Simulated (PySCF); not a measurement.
# C2H10OSi2: core binding energies at several levels of theory

Aim: compute the core binding energies of C2H10OSi2 (`CCO[SiH2][SiH3]`) at several levels, and see how far they spread and what each costs.

The runs use PySCF 2.14.0, with density-fitted response routines of our own; the level of theory stands in each step. All values are computed, except where a source is named. Atoms count from 0, in the outputs and in this text.

**1. The molecule as given**

15 atoms, charge 0, multiplicity 1; geometry from: GFN2-xTB. The atoms were then displaced at random by about 0.01 Å, so the start is not that level's minimum.

Bonds of the start (Å): C0–C1 1.49, C1–O2 1.38, O2–Si3 1.66, Si3–Si4 2.26, C0–H5 1.11, C0–H6 1.10, C0–H7 1.11, C1–H8 1.11, C1–H9 1.09, Si3–H10 1.48, Si3–H11 1.49, Si4–H12 1.48, Si4–H13 1.45, Si4–H14 1.46.

**2. Relaxing the molecule at PBE0-D3(BJ)/def2-SVP**

What the job is given:

```
{"job": {"xc": "PBE0", "basis": "def2-SVP", "d3": "d3bj", "grid": 1, "shake": 0.01, "kind": "geom"}, "charge": 0, "multiplicity": 1}
C     -2.332360     0.988390    -0.123790
C     -1.593950    -0.282280     0.112060
O     -0.235410    -0.038220     0.008320
Si     1.043630    -1.082550     0.184970
Si     2.810760     0.278060    -0.172180
H     -3.425840     0.840560    -0.053240
H     -2.050630     1.757240     0.607600
H     -2.109070     1.403510    -1.124050
H     -1.819020    -0.670140     1.130100
H     -1.879540    -1.038720    -0.614060
H      0.832350    -2.207940    -0.747180
H      0.930050    -1.737230     1.514560
H      2.930530     1.391580     0.792190
H      4.016900    -0.518810    -0.035380
H      2.866260     0.899160    -1.487150
```

On the command line:

```
$ OMP_NUM_THREADS=1 python probes_run.py task.json out
```

One launch serves the whole session: the jobs run in the order shown.

Output:

```text
step   0  E = -735.72901207  max force = 0.027868
step   1  E = -735.73721179  max force = 0.002708
step   2  E = -735.73735720  max force = 0.001681
step   3  E = -735.73742024  max force = 0.001083
step   4  E = -735.73743269  max force = 0.000676
step   5  E = -735.73743499  max force = 0.000186
optimisation converged
```

Wall time 37 s (1 thread of Arm Neoverse V2, shared host); peak memory 0.49 GiB.

Along the way:

```
step  energy from step 0 (eV)  largest force component (eV/Å)
   0                   0.0000                          1.4330
   1                  -0.2231                          0.1393
   2                  -0.2271                          0.0864
   3                  -0.2288                          0.0557
   4                  -0.2291                          0.0348
   5                  -0.2292                          0.0096
```

Close pairs (by a distance rule), those that changed most:

```
   bond  before (Å)  after (Å)  change (Å)
Si3–Si4       2.259      2.339      +0.080
Si4–H13       1.452      1.497      +0.045
Si4–H14       1.455      1.495      +0.039
  C1–O2       1.384      1.410      +0.025
Si3–H10       1.476      1.501      +0.024
  C0–C1       1.488      1.510      +0.021
  C1–H9       1.087      1.108      +0.021
Si4–H12       1.478      1.495      +0.017
```

The end geometry stands in the next job.

```
                         at the end point                value
  point group (found at 0.08 Å tolerance)                   Cs
rotational constants (GHz, main isotopes)  7.756, 1.183, 1.066
                        dipole moment (D)                 1.12
```

**3. X-ray photoelectron lines: SCAN, X2C**

What the job is given:

```
{"job": {"kind": "xps"}, "charge": 0, "multiplicity": 1}
C     -2.461336     0.985200    -0.109902
C     -1.610493    -0.243056     0.106316
O     -0.249831     0.099372    -0.029511
Si     0.996893    -0.993199     0.167276
Si     2.971268     0.216373    -0.160724
H     -3.529920     0.741788    -0.010136
H     -2.208580     1.761494     0.627414
H     -2.289007     1.399349    -1.114377
H     -1.800231    -0.665865     1.112701
H     -1.882222    -1.029425    -0.625247
H      0.876042    -2.119812    -0.817035
H      0.954475    -1.602105     1.538603
H      3.066870     1.327772     0.834350
H      4.150558    -0.688646     0.013267
H      3.006006     0.792880    -1.539357
```

With the program's defaults for keys left out, this is: delta-SCF UKS SCAN, pcX-2 on the ionised atom, pcseg-1 elsewhere, spin-free X2C.

Output:

```text
ground state, core basis on atom 0 (C), 159 functions
  cycle   1  E = -737.42750043  |g| = 6.67e-01
  cycle   2  E = -737.12908586  |g| = 1.37e+00
  cycle   3  E = -737.51656357  |g| = 1.46e-01
  cycle   4  E = -737.52057924  |g| = 6.20e-02
  cycle   5  E = -737.52145568  |g| = 9.33e-03
  cycle   6  E = -737.52147658  |g| = 3.31e-03
  cycle   7  E = -737.52147892  |g| = 8.18e-04
  cycle   8  E = -737.52147773  |g| = 1.68e-04
  E(ground) = -737.59305020 Eh
hole in C 1s of atom 0
  cycle   1  E = -726.28370182  |g| = 1.50e+00
  cycle   2  E = -725.75610833  |g| = 1.72e+00
  cycle   3  E = -726.80096097  |g| = 3.14e-01
  cycle   4  E = -726.82720443  |g| = 1.74e-01
  cycle   5  E = -726.83796123  |g| = 5.36e-02
  cycle   6  E = -726.83896494  |g| = 8.49e-03
  cycle   7  E = -726.83900456  |g| = 4.86e-03
  cycle   8  E = -726.83902111  |g| = 1.41e-03
  cycle   9  E = -726.83902255  |g| = 8.35e-04
  cycle  10  E = -726.83902409  |g| = 2.81e-04
  E(ion) = -726.90994796 Eh   <S^2> = 0.7676   hole on atom = 1.000   binding energy = 290.702 eV
ground state, core basis on atom 1 (C), 159 functions
  cycle   1  E = -737.52377818  |g| = 5.81e-02
  cycle   2  E = -737.52374946  |g| = 2.12e-02
  cycle   3  E = -737.52377389  |g| = 1.90e-02
  cycle   4  E = -737.52385940  |g| = 2.48e-03
  cycle   5  E = -737.52385890  |g| = 7.89e-04
  cycle   6  E = -737.52386016  |g| = 4.54e-05
  E(ground) = -737.59497129 Eh
hole in C 1s of atom 1
  cycle   1  E = -726.22435222  |g| = 1.50e+00
  cycle   2  E = -724.08631382  |g| = 2.46e+00
  cycle   3  E = -726.58951879  |g| = 6.49e-01
  cycle   4  E = -726.70676884  |g| = 4.60e-01
  cycle   5  E = -726.77997301  |g| = 1.15e-01
  cycle   6  E = -726.78497910  |g| = 2.50e-02
  cycle   7  E = -726.78539070  |g| = 7.20e-03
  cycle   8  E = -726.78543468  |g| = 2.95e-03
  cycle   9  E = -726.78544297  |g| = 1.72e-03
  cycle  10  E = -726.78544612  |g| = 6.67e-04
  cycle  11  E = -726.78544684  |g| = 2.02e-04
  E(ion) = -726.85573521 Eh   <S^2> = 0.7738   hole on atom = 1.000   binding energy = 292.229 eV
ground state, core basis on atom 2 (O), 159 functions
  cycle   1  E = -737.55378341  |g| = 9.96e-02
  cycle   2  E = -737.55288256  |g| = 8.23e-02
  cycle   3  E = -737.55345953  |g| = 6.18e-02
  cycle   4  E = -737.55412371  |g| = 5.47e-03
  cycle   5  E = -737.55413133  |g| = 8.91e-04
  cycle   6  E = -737.55413041  |g| = 1.35e-04
  E(ground) = -737.62339824 Eh
hole in O 1s of atom 2
  cycle   1  E = -716.95420009  |g| = 2.23e+00
  cycle   2  E = -716.32214848  |g| = 2.30e+00
  cycle   3  E = -717.72055409  |g| = 4.44e-01
  cycle   4  E = -717.77989054  |g| = 1.36e-01
  cycle   5  E = -717.78954318  |g| = 4.36e-02
  cycle   6  E = -717.79047068  |g| = 9.08e-03
  cycle   7  E = -717.79051065  |g| = 2.51e-03
  cycle   8  E = -717.79051424  |g| = 7.47e-04
  cycle   9  E = -717.79051538  |g| = 2.62e-04
  E(ion) = -717.86033423 Eh   <S^2> = 0.7622   hole on atom = 1.000   binding energy = 537.780 eV
ground state, core basis on atom 3 (Si), 170 functions
  cycle   1  E = -737.61962051  |g| = 2.98e-01
  cycle   2  E = -737.61705418  |g| = 1.46e-01
  cycle   3  E = -737.61490090  |g| = 1.77e-01
  cycle   4  E = -737.62076032  |g| = 1.45e-02
  cycle   5  E = -737.62079318  |g| = 1.94e-03
  cycle   6  E = -737.62079661  |g| = 3.32e-04
  E(ground) = -737.65055103 Eh
hole in Si 1s of atom 3
  cycle   1  E = -668.68112350  |g| = 4.35e+00
  cycle   2  E = -668.55892321  |g| = 2.24e+00
  cycle   3  E = -669.24097057  |g| = 8.97e-01
  cycle   4  E = -669.67211437  |g| = 4.13e-01
  cycle   5  E = -669.72108181  |g| = 2.33e-01
  cycle   6  E = -669.74538410  |g| = 3.72e-02
  cycle   7  E = -669.74578792  |g| = 1.84e-02
  cycle   8  E = -669.74596158  |g| = 3.60e-03
  cycle   9  E = -669.74596798  |g| = 9.31e-04
  cycle  10  E = -669.74596978  |g| = 2.51e-04
  E(ion) = -669.78314931 Eh   <S^2> = 0.7523   hole on atom = 1.000   binding energy = 1846.766 eV
hole in Si 2p of atom 3
  cycle   1  E = -733.34159526  |g| = 1.23e+00
  cycle   2  E = -733.08287620  |g| = 1.20e+00
  cycle   3  E = -733.60686749  |g| = 3.37e-01
  cycle   4  E = -733.65825229  |g| = 1.82e-01
  cycle   5  E = -733.66886912  |g| = 7.22e-02
  cycle   6  E = -733.67146487  |g| = 1.26e-02
  cycle   7  E = -733.67153150  |g| = 4.78e-03
  cycle   8  E = -733.67154478  |g| = 7.16e-04
  cycle   9  E = -733.67154377  |g| = 2.78e-04
  E(ion) = -733.71239898 Eh   <S^2> = 0.7517   hole on atom = 1.002   binding energy = 107.163 eV
  2p3/2 = 106.920 eV   2p1/2 = 107.544 eV
ground state, core basis on atom 4 (Si), 170 functions
  cycle   1  E = -737.61246377  |g| = 2.87e-01
  cycle   2  E = -737.61254116  |g| = 3.60e-02
  cycle   3  E = -737.61239287  |g| = 4.11e-02
  cycle   4  E = -737.61268701  |g| = 1.38e-02
  cycle   5  E = -737.61272281  |g| = 1.62e-03
  cycle   6  E = -737.61272236  |g| = 9.72e-05
  E(ground) = -737.64261197 Eh
hole in Si 1s of atom 4
  cycle   1  E = -668.69355294  |g| = 4.35e+00
  cycle   2  E = -667.27798937  |g| = 2.40e+00
  cycle   3  E = -664.88424980  |g| = 2.20e+00
  cycle   4  E = -669.66331222  |g| = 4.19e-01
  cycle   5  E = -669.71271363  |g| = 2.93e-01
  cycle   6  E = -669.75574059  |g| = 8.49e-02
  cycle   7  E = -669.75855416  |g| = 2.45e-02
  cycle   8  E = -669.75879219  |g| = 6.02e-03
  cycle   9  E = -669.75881067  |g| = 1.87e-03
  cycle  10  E = -669.75881275  |g| = 4.45e-04
  E(ion) = -669.79618457 Eh   <S^2> = 0.7525   hole on atom = 1.000   binding energy = 1846.195 eV
hole in Si 2p of atom 4
  cycle   1  E = -733.35060323  |g| = 1.23e+00
  cycle   2  E = -733.30705491  |g| = 1.01e+00
  cycle   3  E = -733.65962550  |g| = 1.65e-01
  cycle   4  E = -733.67567477  |g| = 8.06e-02
  cycle   5  E = -733.67781864  |g| = 4.95e-02
  cycle   6  E = -733.67885858  |g| = 7.70e-03
  cycle   7  E = -733.67887967  |g| = 3.97e-03
  cycle   8  E = -733.67888625  |g| = 5.08e-04
  cycle   9  E = -733.67888669  |g| = 1.74e-04
  E(ion) = -733.72008383 Eh   <S^2> = 0.7521   hole on atom = 1.002   binding energy = 106.737 eV
  2p3/2 = 106.525 eV   2p1/2 = 107.148 eV
```

It took 48 s on 1 thread of Arm Neoverse V2, shared host; peak memory 0.78 GiB.

The holes in one table. −ε is the ground-state orbital energy:

```
       hole  stands for                   environment  ΔSCF (eV; 2p as the shell's mean)  −ε (eV)   ⟨S²⟩
  C1s on C0          C0                 methyl carbon                             290.70    273.4  0.768
  C1s on C1          C1           sp3 CH2 bonded to O                             292.23    275.1  0.774
  O1s on O2          O2        oxygen bonded to C, Si                             537.78    516.5  0.762
Si1s on Si3         Si3  silicon bonded to O, Si, 2 H                            1846.77   1793.7  0.752
Si2p on Si3         Si3  silicon bonded to O, Si, 2 H                             107.13     96.5  0.752
Si1s on Si4         Si4     silicon bonded to Si, 3 H                            1846.20   1793.2  0.753
Si2p on Si4         Si4     silicon bonded to Si, 3 H                             106.73     96.0  0.752
```

With the spin-orbit splitting: Si3 2p3/2 106.92, 2p1/2 107.54 eV; Si4 2p3/2 106.53, 2p1/2 107.15 eV. The table gives each 2p level as the mean over the whole 2p shell (two parts 2p3/2, one part 2p1/2), which differs a little from the single hole in the log.

**4. Core holes by ΔSCF: B3LYP, X2C**

The job, as its differences from that of step 3:

```diff
@@ -1,2 +1,2 @@
-{"job": {"kind": "xps"}, "charge": 0, "multiplicity": 1}
+{"job": {"kind": "xps", "xc": "B3LYP"}, "charge": 0, "multiplicity": 1}
 C     -2.461336     0.985200    -0.109902
```

Method: delta-SCF UKS B3LYP, pcX-2 on the ionised atom, pcseg-1 elsewhere, spin-free X2C.

Output:

```text
ground state, core basis on atom 0 (C), 159 functions
  cycle   1  E = -737.56409923  |g| = 6.71e-01
  cycle   2  E = -737.35268784  |g| = 1.23e+00
  cycle   3  E = -737.65253758  |g| = 1.05e-01
  cycle   4  E = -737.65447333  |g| = 4.74e-02
  cycle   5  E = -737.65498982  |g| = 5.18e-03
  cycle   6  E = -737.65499657  |g| = 1.55e-03
  cycle   7  E = -737.65499840  |g| = 3.38e-04
  E(ground) = -737.65525081 Eh
hole in C 1s of atom 0
  cycle   1  E = -726.42039656  |g| = 1.51e+00
  cycle   2  E = -726.02864663  |g| = 1.64e+00
  cycle   3  E = -726.94269108  |g| = 2.54e-01
  cycle   4  E = -726.96307799  |g| = 1.14e-01
  cycle   5  E = -726.96776524  |g| = 2.81e-02
  cycle   6  E = -726.96806657  |g| = 3.87e-03
  cycle   7  E = -726.96807786  |g| = 1.55e-03
  cycle   8  E = -726.96808252  |g| = 6.13e-04
  cycle   9  E = -726.96808194  |g| = 2.97e-04
  E(ion) = -726.96836820 Eh   <S^2> = 0.7596   hole on atom = 1.000   binding energy = 290.805 eV
ground state, core basis on atom 1 (C), 159 functions
  cycle   1  E = -737.65645868  |g| = 4.36e-02
  cycle   2  E = -737.65643299  |g| = 2.06e-02
  cycle   3  E = -737.65648395  |g| = 1.41e-02
  cycle   4  E = -737.65652733  |g| = 6.22e-04
  cycle   5  E = -737.65652780  |g| = 2.26e-04
  E(ground) = -737.65684790 Eh
hole in C 1s of atom 1
  cycle   1  E = -726.36048053  |g| = 1.51e+00
  cycle   2  E = -724.83252543  |g| = 2.28e+00
  cycle   3  E = -726.81690999  |g| = 4.57e-01
  cycle   4  E = -726.87667826  |g| = 3.22e-01
  cycle   5  E = -726.91224394  |g| = 8.18e-02
  cycle   6  E = -726.91487648  |g| = 1.34e-02
  cycle   7  E = -726.91499308  |g| = 2.88e-03
  cycle   8  E = -726.91500112  |g| = 1.26e-03
  cycle   9  E = -726.91500330  |g| = 6.41e-04
  cycle  10  E = -726.91500318  |g| = 1.74e-04
  E(ion) = -726.91539235 Eh   <S^2> = 0.7615   hole on atom = 1.000   binding energy = 292.290 eV
ground state, core basis on atom 2 (O), 159 functions
  cycle   1  E = -737.68556660  |g| = 7.00e-02
  cycle   2  E = -737.68525342  |g| = 5.41e-02
  cycle   3  E = -737.68553397  |g| = 3.61e-02
  cycle   4  E = -737.68575188  |g| = 3.10e-03
  cycle   5  E = -737.68575395  |g| = 5.68e-04
  cycle   6  E = -737.68575274  |g| = 7.10e-05
  E(ground) = -737.68642902 Eh
hole in O 1s of atom 2
  cycle   1  E = -717.10099837  |g| = 2.24e+00
  cycle   2  E = -716.63928900  |g| = 2.24e+00
  cycle   3  E = -717.89461834  |g| = 3.38e-01
  cycle   4  E = -717.92816616  |g| = 8.42e-02
  cycle   5  E = -717.93126867  |g| = 2.70e-02
  cycle   6  E = -717.93161110  |g| = 3.78e-03
  cycle   7  E = -717.93161991  |g| = 8.78e-04
  cycle   8  E = -717.93161979  |g| = 2.67e-04
  E(ion) = -717.93249480 Eh   <S^2> = 0.7571   hole on atom = 1.000   binding energy = 537.532 eV
ground state, core basis on atom 3 (Si), 170 functions
  cycle   1  E = -737.72578847  |g| = 1.72e-01
  cycle   2  E = -737.72516484  |g| = 8.75e-02
  cycle   3  E = -737.72523709  |g| = 7.96e-02
  cycle   4  E = -737.72638455  |g| = 1.05e-02
  cycle   5  E = -737.72640214  |g| = 1.04e-03
  cycle   6  E = -737.72640137  |g| = 1.76e-04
  E(ground) = -737.72681844 Eh
hole in Si 1s of atom 3
  cycle   1  E = -668.82371504  |g| = 4.39e+00
  cycle   2  E = -669.03545386  |g| = 2.08e+00
  cycle   3  E = -669.63524723  |g| = 7.20e-01
  cycle   4  E = -669.85106393  |g| = 3.70e-01
  cycle   5  E = -669.89851947  |g| = 1.44e-01
  cycle   6  E = -669.90803839  |g| = 1.67e-02
  cycle   7  E = -669.90812819  |g| = 8.53e-03
  cycle   8  E = -669.90816650  |g| = 6.49e-04
  cycle   9  E = -669.90816746  |g| = 1.92e-04
  E(ion) = -669.90860061 Eh   <S^2> = 0.7518   hole on atom = 1.000   binding energy = 1845.428 eV
hole in Si 2p of atom 3
  cycle   1  E = -733.45418539  |g| = 1.23e+00
  cycle   2  E = -733.39715304  |g| = 1.05e+00
  cycle   3  E = -733.75777689  |g| = 2.49e-01
  cycle   4  E = -733.78148175  |g| = 1.36e-01
  cycle   5  E = -733.78783546  |g| = 4.01e-02
  cycle   6  E = -733.78864508  |g| = 7.10e-03
  cycle   7  E = -733.78867078  |g| = 9.69e-04
  cycle   8  E = -733.78867039  |g| = 3.08e-04
  E(ion) = -733.78913604 Eh   <S^2> = 0.7520   hole on atom = 1.002   binding energy = 107.150 eV
  2p3/2 = 106.915 eV   2p1/2 = 107.534 eV
ground state, core basis on atom 4 (Si), 170 functions
  cycle   1  E = -737.71834597  |g| = 1.63e-01
  cycle   2  E = -737.71842619  |g| = 3.41e-02
  cycle   3  E = -737.71841783  |g| = 2.85e-02
  cycle   4  E = -737.71853927  |g| = 1.06e-02
  cycle   5  E = -737.71855999  |g| = 7.59e-04
  cycle   6  E = -737.71856044  |g| = 5.71e-05
  E(ground) = -737.71897007 Eh
hole in Si 1s of atom 4
  cycle   1  E = -668.83706470  |g| = 4.39e+00
  cycle   2  E = -669.25835927  |g| = 1.96e+00
  cycle   3  E = -669.80180974  |g| = 4.81e-01
  cycle   4  E = -669.90676131  |g| = 1.61e-01
  cycle   5  E = -669.92106749  |g| = 5.73e-02
  cycle   6  E = -669.92231182  |g| = 1.21e-02
  cycle   7  E = -669.92236363  |g| = 4.21e-03
  cycle   8  E = -669.92237149  |g| = 4.80e-04
  E(ion) = -669.92269005 Eh   <S^2> = 0.7519   hole on atom = 1.000   binding energy = 1844.831 eV
hole in Si 2p of atom 4
  cycle   1  E = -733.46447656  |g| = 1.22e+00
  cycle   2  E = -733.52015851  |g| = 9.34e-01
  cycle   3  E = -733.79055860  |g| = 1.02e-01
  cycle   4  E = -733.79640105  |g| = 5.28e-02
  cycle   5  E = -733.79751967  |g| = 2.70e-02
  cycle   6  E = -733.79782372  |g| = 3.47e-03
  cycle   7  E = -733.79782907  |g| = 1.11e-03
  cycle   8  E = -733.79783041  |g| = 3.35e-04
  E(ion) = -733.79817101 Eh   <S^2> = 0.7525   hole on atom = 1.002   binding energy = 106.690 eV
  2p3/2 = 106.482 eV   2p1/2 = 107.100 eV
```

It took 60 s on 1 thread of Arm Neoverse V2, shared host; peak memory 0.72 GiB.

The holes in one table. −ε is the ground-state orbital energy:

```
       hole  stands for                   environment  ΔSCF (eV; 2p as the shell's mean)  −ε (eV)   ⟨S²⟩
  C1s on C0          C0                 methyl carbon                             290.80    276.8  0.760
  C1s on C1          C1           sp3 CH2 bonded to O                             292.29    278.5  0.762
  O1s on O2          O2        oxygen bonded to C, Si                             537.53    520.7  0.757
Si1s on Si3         Si3  silicon bonded to O, Si, 2 H                            1845.43   1803.3  0.752
Si2p on Si3         Si3  silicon bonded to O, Si, 2 H                             107.12     99.1  0.752
Si1s on Si4         Si4     silicon bonded to Si, 3 H                            1844.83   1802.7  0.752
Si2p on Si4         Si4     silicon bonded to Si, 3 H                             106.69     98.7  0.752
```

With the spin-orbit splitting: Si3 2p3/2 106.91, 2p1/2 107.53 eV; Si4 2p3/2 106.48, 2p1/2 107.10 eV. The table gives each 2p level as the mean over the whole 2p shell (two parts 2p3/2, one part 2p1/2), which differs a little from the single hole in the log.

(Continued in part 2 of 4.)
